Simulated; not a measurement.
# H₂ on a two-dimensional sheet of Te₂Mo of the 1H type: a line through an energy map, part 3 of 3

How does the energy of H₂ on a two-dimensional sheet of Te₂Mo of the 1H type (12 atoms of substrate and one adsorbate in a 2 × 2 cell) vary with height of the H2 axis above the plane of Te5, at distance H13-H14 = 1.495 Å?

DFT PBE+D3(BJ), scalar-relativistic, plane waves, PAW. The steps go on from the part before.

## 9. Point (1.495 Å, 2.05 Å)

The input, input.yaml:

```yaml
crystal:
  lattice:
    - [7.0087633048, 0.0, 0.0]
    - [-3.5043816524, 6.069767071, 0.0]
    - [0.0, 0.0, 21.6334866944]
  atoms:
    - { symbol: Mo, position: [0.0, 0.0, 0.2688768311] }
    - { symbol: Mo, position: [0.0, 0.5, 0.2688768311] }
    - { symbol: Mo, position: [0.5, 0.0, 0.2688768311] }
    - { symbol: Mo, position: [0.5, 0.5, 0.2688768311] }
    - { symbol: Te, position: [0.1666666667, 0.3333333333, 0.352855127] }
    - { symbol: Te, position: [0.1666666667, 0.8333333333, 0.352855127] }
    - { symbol: Te, position: [0.6666666667, 0.3333333333, 0.352855127] }
    - { symbol: Te, position: [0.6666666667, 0.8333333333, 0.352855127] }
    - { symbol: Te, position: [0.1666666667, 0.3333333333, 0.1848985352] }
    - { symbol: Te, position: [0.1666666667, 0.8333333333, 0.1848985352] }
    - { symbol: Te, position: [0.6666666667, 0.3333333333, 0.1848985352] }
    - { symbol: Te, position: [0.6666666667, 0.8333333333, 0.1848985352] }
    - { symbol: H, position: [0.8100144703, 0.8333333333, 0.4476156262] }
    - { symbol: H, position: [1.023318863, 0.8333333333, 0.4476156262] }
basis:
  ecutwfc: 420
kpoints:
  mp_grid: { grid: [6, 6, 1] }
hamiltonian:
  xc: pbe
  dispersion: d3bj
scf:
  occupations: { method: gaussian, width: 0.05 }
output:
  forces: true
  eigenvalues: true
efield:
  axis: 3
  dipole_correction: true
  ramp_width: 0.04
```

Launch:

```bash
$ dft run input.yaml --threads 4 --pin off --max-ram 12288MiB --backend cpu --events-out ev --progress --plain --runs-dir out
```

Output:

```text
Warning: RAYON_NUM_THREADS=4 ignored (pool sized by the plan → 4); use --threads N
Engine: dft, x86_64-unknown-linux-gnu
Pseudopotentials: kind: paw
Pseudopotential: Mo, paw, valence charge 14, recommended cutoff 420 eV (normal), Mo.paw
Pseudopotential: Te, paw, valence charge 16, recommended cutoff 420 eV (normal), Te.paw
Pseudopotential: H, paw, valence charge 1, recommended cutoff 420 eV (normal), H.paw
Functional definition: PBE
  parameter kappa = 0.804
  parameter beta = 0.06672455060314922
  exchange = pbe_x(kappa = kappa, mu = beta*pi^2/3)
  correlation = pbe_c(beta = beta)
Crystal: 14 atoms, lattice volume = 920.322 Å³
Basis set: ecut = 420 eV, 18007 PW (Γ), exchange–correlation on 96×96×300 points (8 copies of the dense FFT grid, shifted against one another)
Bands: 112, of which v1, the nominal top of the filled ones, is band 93 counted from 1 (92 counted from 0)
Symmetry: 2 space group operations
Space group: Cm (ITA 8), of the structure as read, at distance tolerance 9.7e-5 Å
k-points: 13 of 36 (time reversal used)
Non-local potential: Mo, projectors of the file, l = 0: 3, l = 1: 2, l = 2: 2, l = 3: 1
Non-local potential: Te, projectors of the file, l = 0: 2, l = 1: 2, l = 2: 2, l = 3: 2
Non-local potential: H, projectors of the file, l = 0: 2, l = 1: 1
PAW form: soft (Blöchl's): semilocal exchange-correlation on the pseudo side does not see the compensation charge
PAW one-centre angular grid: Mo, 590 points (default); XC on 64 Gauss nodes
PAW one-centre angular grid: Te, 590 points (default); XC on 64 Gauss nodes
PAW one-centre angular grid: H, 110 points (default); XC on 64 Gauss nodes
Initial density: superposition of atomic densities (neutral atoms: chi_scale 0, normalization atom), corrected by the library's trained network
Initial wavefunctions: pseudopotential atomic-orbital guess
Functional: x = pbe(κ = 0.804, μ = 0.2195149727645171), c = pbe(β = 0.06672455060314922)
SCF iter   1: F=—  HF=-75700.869516 eV  |F-HF|=—  |Δ(HF+E_count)|=         —  Δρ=2.94e-3  dr2=8.55e-2  ethr=1.77e-3  p=-0.122 e·Å  D=-2.40e-2 V/Å  ΔV_dip=0.52 eV  dr2_dipole=7.59e-3  V_vac-E_F(+/−)=4.81/4.29 eV  ⟨swp⟩=9.2  Hψ=6231  notcnv=0  defer=8
efield: sawtooth ramp at fractional position 0.7963 (placed from the atoms, in the widest stretch of the axis that holds none; the zero of the levels goes with the place), width 0.0400; the density the first Hamiltonian is built on has a dipole p = -0.122 e·Å; the dipole correction subtracts the counter field D = -2.40e-2 V/Å, which shifts the + side's vacuum level by +0.52 eV against the − side's; the planar-averaged density in the ramp window peaks in size at 5.1e-5 e/Å³
preconditioner: auto → Resta (q_TF=auto, 2.090 Å⁻¹)  ε∞=3.2  [insulator: Δε(μ)=1.175 eV  Ē_g=7.042 eV  σ=0.050 eV  W_gap=1.00  n_scr=140 (ndim 8)  ℏωp=10.5 eV  f_vac=0.638  D(μ)=0.00/eV (n_scr^D=0)  ε∞_Penn≈3.2  vacuum switching on, ρ_ref=3.6e-3 e/Å³]
SCF iter   2: F=—  HF=-75700.882559 eV  |F-HF|=—  |Δ(HF+E_count)|=   1.30e-2  Δρ=1.68e-3  dr2=5.29e-2  ethr=4.60e-5  p=-0.085 e·Å  D=-1.68e-2 V/Å  ΔV_dip=0.36 eV  dr2_dipole=1.19e-2  V_vac-E_F(+/−)=4.72/4.36 eV  ⟨swp⟩=2.2  Hψ=2135  notcnv=0  defer=167
SCF iter   3: F=—  HF=-75700.887574 eV  |F-HF|=—  |Δ(HF+E_count)|=   5.01e-3  Δρ=1.14e-3  dr2=4.12e-2  ethr=2.85e-5  p=-0.132 e·Å  D=-2.60e-2 V/Å  ΔV_dip=0.56 eV  dr2_dipole=1.10e-2  V_vac-E_F(+/−)=4.78/4.22 eV  ⟨swp⟩=2.1  Hψ=1729  notcnv=0  defer=167
SCF iter   4: F=—  HF=-75700.888924 eV  |F-HF|=—  |Δ(HF+E_count)|=   1.35e-3  Δρ=5.90e-4  dr2=8.16e-3  ethr=2.22e-5  p=-0.109 e·Å  D=-2.15e-2 V/Å  ΔV_dip=0.46 eV  dr2_dipole=5.11e-6  V_vac-E_F(+/−)=4.70/4.24 eV  ⟨swp⟩=2.0  Hψ=1637  notcnv=0  defer=167
SCF iter   5: F=—  HF=-75700.888796 eV  |F-HF|=—  |Δ(HF+E_count)|=   1.29e-4  Δρ=3.55e-4  dr2=2.85e-3  ethr=4.39e-6  p=-0.108 e·Å  D=-2.13e-2 V/Å  ΔV_dip=0.46 eV  dr2_dipole=5.91e-7  V_vac-E_F(+/−)=4.70/4.24 eV  ⟨swp⟩=2.0  Hψ=1714  notcnv=0  defer=167
SCF iter   6: F=—  HF=-75700.888760 eV  |F-HF|=—  |Δ(HF+E_count)|=   3.58e-5  Δρ=1.24e-4  dr2=3.19e-4  ethr=1.53e-6  p=-0.108 e·Å  D=-2.13e-2 V/Å  ΔV_dip=0.46 eV  dr2_dipole=3.60e-6  V_vac-E_F(+/−)=4.70/4.24 eV  ⟨swp⟩=2.0  Hψ=1543  notcnv=0  defer=167
SCF iter   7: F=—  HF=-75700.888784 eV  |F-HF|=—  |Δ(HF+E_count)|=   2.37e-5  Δρ=7.46e-5  dr2=1.30e-4  ethr=1.72e-7  p=-0.107 e·Å  D=-2.10e-2 V/Å  ΔV_dip=0.46 eV  dr2_dipole=1.23e-9  V_vac-E_F(+/−)=4.69/4.23 eV  ⟨swp⟩=2.0  Hψ=1688  notcnv=0  defer=167
SCF iter   8: F=—  HF=-75700.888789 eV  |F-HF|=—  |Δ(HF+E_count)|=   5.23e-6  Δρ=3.12e-5  dr2=2.05e-5  ethr=6.98e-8  p=-0.106 e·Å  D=-2.09e-2 V/Å  ΔV_dip=0.45 eV  dr2_dipole=3.64e-11  V_vac-E_F(+/−)=4.68/4.23 eV  ⟨swp⟩=2.0  Hψ=1619  notcnv=0  defer=167
SCF iter   9: F=—  HF=-75700.888981 eV  |F-HF|=—  |Δ(HF+E_count)|=   1.92e-4  Δρ=3.30e-5  dr2=2.92e-5  ethr=1.10e-8  p=-0.106 e·Å  D=-2.09e-2 V/Å  ΔV_dip=0.45 eV  dr2_dipole=7.01e-8  V_vac-E_F(+/−)=4.68/4.23 eV  ⟨swp⟩=2.1  Hψ=1870  notcnv=0  defer=167
SCF iter  10: F=—  HF=-75700.888979 eV  |F-HF|=—  |Δ(HF+E_count)|=   1.80e-6  Δρ=1.28e-5  dr2=4.39e-6  ethr=1.10e-8  p=-0.106 e·Å  D=-2.09e-2 V/Å  ΔV_dip=0.45 eV  dr2_dipole=2.78e-8  V_vac-E_F(+/−)=4.68/4.23 eV  ⟨swp⟩=2.0  Hψ=1595  notcnv=0  defer=167
SCF iter  11: F=-75700.888979 eV  HF=-75700.888979 eV  |F-HF|=7.78e-8  |Δ(HF+E_count)|=   3.11e-8  Δρ=1.87e-6  dr2=5.84e-8  ethr=5.38e-11  p=-0.106 e·Å  D=-2.08e-2 V/Å  ΔV_dip=0.45 eV  dr2_dipole=6.28e-9  V_vac-E_F(+/−)=4.68/4.23 eV  ⟨swp⟩=15.5  Hψ=7627  notcnv=0
SCF 1 converged in 11 iterations: F = -75700.888979 eV  dr2 = 5.84e-8
SCF converged after 11 iterations
Free energy (F): -75700.888979 eV
Harris-Foulkes:  -75700.888979 eV  (|F-HF|=7.78e-8)
Internal energy: -75700.888979 eV  (E = F + TS)
E sigma→0 (E₀):  -75700.888979 eV
Fermi energy:    1.246989 eV
Dipole field:    D = -0.020882 V/Å  (p = -0.106206 e·Å, saw-weighted, corrected)
Work function:   Φ+ = 4.6800 eV   Φ− = 4.2282 eV
Levels:          The Fermi level and band energies are counted from a zero that moves with the ramp; work functions are not
--- Per-component energies (eV) ---
  E_band       = -4441.827325
  E_kinetic    = 3239.540209
  E_local      = -157068.783798  (includes V_loc(G=0)·N_el)
  E_nonlocal   = -1902.920256
  E_hartree    = 78344.330154
  E_xc         = -1746.275011
  E_vxc        = -1772.660033  (∫ρ·V_xc dr)
  E_paw        = -50108.693025  (= ΣΔE_a)
  E_vpaw       = -3621.838524  (= ΣTr[D̂ρ^β])
  E_aug_tail   = -0.003017  (compensation charges beyond the density's cutoff)
  E_efield     = 0.001109  (sawtooth field / dipole correction)
  E_vefield    = -3.817450  (∫n·V_field dr)
  E_ewald      = 53546.921610
  E_disp       = -5.006954  (pairwise vdW)
  E_smearing   = -0.000000  (= −TS)
  E_closure    = 0.000000  (closes the sum)
  Σ components = -75700.888979   (vs F -75700.888979, Δ=0.00e0)
--- Forces (eV/Å), atoms counted from 1 ---
  atom   1  Mo     0.00000000    -0.15487763     0.39460566
  atom   2  Mo    -0.05897714     0.00094195    -0.01301031
  atom   3  Mo    -0.00000000     0.11683858    -0.33049367
  atom   4  Mo     0.05897714     0.00094195    -0.01301031
  atom   5  Te     0.00000000     0.03287113     0.09341477
  atom   6  Te     0.22399195    -0.05451560    -0.01820595
  atom   7  Te     0.00000000    -0.04074322     0.09997030
  atom   8  Te    -0.22399195    -0.05451560    -0.01820595
  atom   9  Te    -0.00000000     0.00247038    -0.01693338
  atom  10  Te    -0.00849299     0.01413927    -0.00329105
  atom  11  Te     0.00000000     0.01510440     0.02423632
  atom  12  Te     0.00849299     0.01413927    -0.00329105
  atom  13  H      2.79961788     0.05360242    -0.09787415
  atom  14  H     -2.79961788     0.05360242    -0.09787415
  max |Σ_I F_I| component: 3.71e-5 eV/Å
--- Band table (eV; the first three rows and the last of 13) ---
  k-point 0: bands = ["-60.0302", "-60.0097", "-60.0053", "-59.9542", "-36.0281", "-36.0162", "-36.0089", "-35.9972", "-35.9863", "-35.9781", "-35.9647", "-35.9592", "-35.9490", "-35.9460", "-35.9066", "-35.9058", "-35.9017", "-35.8971", "-35.8966", "-35.8761", "-35.8749", "-35.8721", "-35.8715", "-35.8685", "-35.8604", "-35.8569", "-35.8429", "-35.8423", "-35.8387", "-35.8347", "-35.8326", "-35.8298", "-35.8223", "-35.8211", "-35.8115", "-35.8062", "-35.8058", "-35.8033", "-35.8013", "-35.7967", "-35.7934", "-35.7856", "-35.7706", "-35.7643", "-34.1942", "-34.1712", "-34.1637", "-34.1531", "-34.1358", "-34.1209", "-34.0736", "-34.0550", "-34.0459", "-34.0393", "-34.0060", "-34.0001", "-12.0988", "-11.1852", "-10.0726", "-10.0221", "-9.9711", "-9.7818", "-9.7592", "-9.7140", "-5.0449", "-4.8807", "-4.8735", "-4.6489", "-4.1281", "-4.0475", "-4.0453", "-3.1188", "-2.9240", "-2.7004", "-2.3031", "-1.6562", "-1.6426", "-1.6265", "-1.4174", "-1.1230", "-1.0722", "-0.9627", "-0.9620", "-0.4856", "-0.2808", "-0.1837", "-0.1815", "-0.1365", "-0.0755", "0.3818", "0.3918", "0.3984", "0.6563", "2.1244", "2.1413", "2.1440", "2.4236", "2.4281", "2.4985", "2.8615", "3.8165", "3.8272", "3.9425", "4.0125", "4.0667", "4.0962", "4.2855", "4.3315", "4.3566", "4.5648", "4.5978", "4.6373"]
  k-point 1: bands = ["-60.0300", "-60.0098", "-60.0053", "-59.9543", "-36.0279", "-36.0161", "-36.0087", "-35.9970", "-35.9861", "-35.9781", "-35.9646", "-35.9591", "-35.9490", "-35.9458", "-35.9055", "-35.9051", "-35.9010", "-35.8971", "-35.8951", "-35.8775", "-35.8752", "-35.8731", "-35.8729", "-35.8685", "-35.8606", "-35.8576", "-35.8423", "-35.8422", "-35.8384", "-35.8350", "-35.8329", "-35.8297", "-35.8226", "-35.8216", "-35.8110", "-35.8065", "-35.8054", "-35.8032", "-35.8013", "-35.7971", "-35.7936", "-35.7858", "-35.7707", "-35.7644", "-34.1898", "-34.1642", "-34.1587", "-34.1465", "-34.1385", "-34.1209", "-34.0752", "-34.0580", "-34.0521", "-34.0392", "-34.0080", "-34.0076", "-12.0004", "-11.1162", "-10.2346", "-10.0888", "-9.9892", "-9.8958", "-9.7877", "-9.7196", "-4.9112", "-4.7060", "-4.5769", "-4.5169", "-4.0300", "-3.9547", "-3.7911", "-3.1371", "-2.9080", "-2.6792", "-2.3064", "-1.8101", "-1.7590", "-1.5765", "-1.3558", "-1.1987", "-1.1707", "-1.0218", "-0.8816", "-0.6606", "-0.6211", "-0.5721", "-0.3191", "-0.2183", "-0.0549", "0.2900", "0.3531", "0.3695", "0.6677", "2.0768", "2.1849", "2.1945", "2.3018", "2.4036", "2.4937", "2.9515", "3.4069", "3.5212", "3.7276", "3.7546", "3.8447", "3.9017", "3.9209", "4.1274", "4.2928", "4.7464", "4.8782", "5.0832"]
  k-point 2: bands = ["-60.0297", "-60.0100", "-60.0053", "-59.9544", "-36.0275", "-36.0158", "-36.0083", "-35.9964", "-35.9859", "-35.9781", "-35.9643", "-35.9590", "-35.9488", "-35.9454", "-35.9034", "-35.9028", "-35.9002", "-35.8965", "-35.8910", "-35.8811", "-35.8768", "-35.8761", "-35.8747", "-35.8686", "-35.8612", "-35.8587", "-35.8417", "-35.8411", "-35.8378", "-35.8359", "-35.8338", "-35.8294", "-35.8232", "-35.8228", "-35.8102", "-35.8072", "-35.8047", "-35.8028", "-35.8013", "-35.7980", "-35.7941", "-35.7863", "-35.7709", "-35.7646", "-34.1785", "-34.1502", "-34.1471", "-34.1460", "-34.1262", "-34.1209", "-34.0787", "-34.0698", "-34.0671", "-34.0372", "-34.0247", "-34.0126", "-11.7146", "-10.9231", "-10.7159", "-10.2215", "-10.1205", "-10.0237", "-9.7992", "-9.7303", "-4.6307", "-4.2911", "-4.2060", "-3.8524", "-3.7815", "-3.7258", "-3.2540", "-3.0635", "-2.8575", "-2.6058", "-2.3712", "-2.1457", "-2.0461", "-1.7714", "-1.5813", "-1.4767", "-1.4175", "-1.3510", "-1.1452", "-0.8912", "-0.6561", "-0.6377", "-0.6345", "-0.3392", "-0.0787", "0.0346", "0.2924", "0.3335", "0.5860", "1.9187", "2.1056", "2.2003", "2.3673", "2.4673", "2.5134", "2.6569", "2.8801", "2.8984", "3.0475", "3.1515", "3.4190", "3.5173", "4.0811", "4.2928", "4.3097", "5.0263", "5.3418", "5.4908"]
  k-point 12: bands = ["-60.0297", "-60.0078", "-60.0075", "-59.9544", "-36.0234", "-36.0192", "-36.0034", "-36.0016", "-35.9829", "-35.9805", "-35.9633", "-35.9614", "-35.9478", "-35.9470", "-35.9037", "-35.9016", "-35.8972", "-35.8949", "-35.8902", "-35.8832", "-35.8786", "-35.8766", "-35.8683", "-35.8674", "-35.8639", "-35.8631", "-35.8429", "-35.8409", "-35.8357", "-35.8347", "-35.8341", "-35.8325", "-35.8243", "-35.8220", "-35.8073", "-35.8067", "-35.8053", "-35.8033", "-35.8029", "-35.7967", "-35.7960", "-35.7863", "-35.7698", "-35.7659", "-34.1744", "-34.1467", "-34.1401", "-34.1329", "-34.1263", "-34.1131", "-34.0833", "-34.0787", "-34.0740", "-34.0489", "-34.0310", "-34.0096", "-11.4392", "-10.9484", "-10.7182", "-10.5234", "-10.3610", "-10.0658", "-9.7992", "-9.5813", "-4.2819", "-4.1275", "-3.9021", "-3.7783", "-3.6595", "-3.2536", "-3.0845", "-2.8599", "-2.7412", "-2.7073", "-2.4958", "-2.3374", "-2.2275", "-2.1871", "-2.0890", "-1.6675", "-1.4778", "-1.2791", "-1.1840", "-1.0374", "-0.6447", "-0.5802", "-0.5498", "-0.4107", "-0.0859", "0.0043", "0.1775", "0.2427", "0.5515", "1.9159", "1.9744", "2.0396", "2.3331", "2.4135", "2.5118", "2.5716", "2.7130", "2.7793", "2.8543", "2.9129", "3.1345", "3.5174", "4.1192", "4.2098", "4.3596", "4.7981", "5.4321", "5.7321"]
```

Run time: 31 s. Hardware: 4 threads of Intel Xeon Platinum 8488C (Sapphire Rapids), shared host; peak memory 2.7 GiB.

This gives gap on the mesh 1.16 eV; ionisation potential 5.26 eV (top face), 4.81 eV (bottom face); electron affinity 4.10 eV (top face), 3.65 eV (bottom face); dipole along +c -0.106 e·Å per cell.

## 10. Results

This closing draws on all 3 parts.

| height of the H2 axis above the plane of Te5 (Å) | step | energy (eV) | slope (eV per Å) | band gap on the k-mesh (eV) | dipole moment (e·Å) |
| --- | --- | --- | --- | --- | --- |
| 0.77 | 3 | 7.0 | −22.1 | 0.00 | 0.15 |
| 1.09 | 4 | 2.1 | −9.2 | 0.06 | 0.11 |
| 1.41 | 5 | 0.37 | −2.4 | 0.35 | 0.03 |
| 1.73 | 8 | 0.022 | −0.4 | 0.75 | −0.06 |
| 2.05 | 9 | 0.0 | 0.2 | 1.16 | −0.11 |

Energies count from the lowest point of the line. Slopes come from the forces (and the stress, where the cell changes), not from differences of energies.

```tsv
run	outcome
step 6, run with an altered structure (against step 5)	converged, 20 SCF cycles; not a sound result
```

The lowest point computed is at the end of the line, 2.05 Å, but the slope there points inward, so the minimum lies between it and the next point. The highest point computed, at 0.77 Å, lies 7.0 eV above the lowest. The gap on the mesh reads zero on part of the line; semilocal functionals close small gaps early. This is one cut through a surface in two coordinates; the map's lowest point lies off it. The gap on the mesh closes on part of the grid. The runs have no spin polarisation; an open-shell atom or a torn bond's fragment regains its moment more than about 2.3 Å from its partners, so points where that holds lie too high, by up to some tenths of an eV; an intact closed-shell molecule is not affected. Spin-orbit coupling is left out, which matters for the bands of Te. Where forces pass 15 eV/Å atoms stand far too close, the PAW spheres overlap strongly and those numbers are rough.
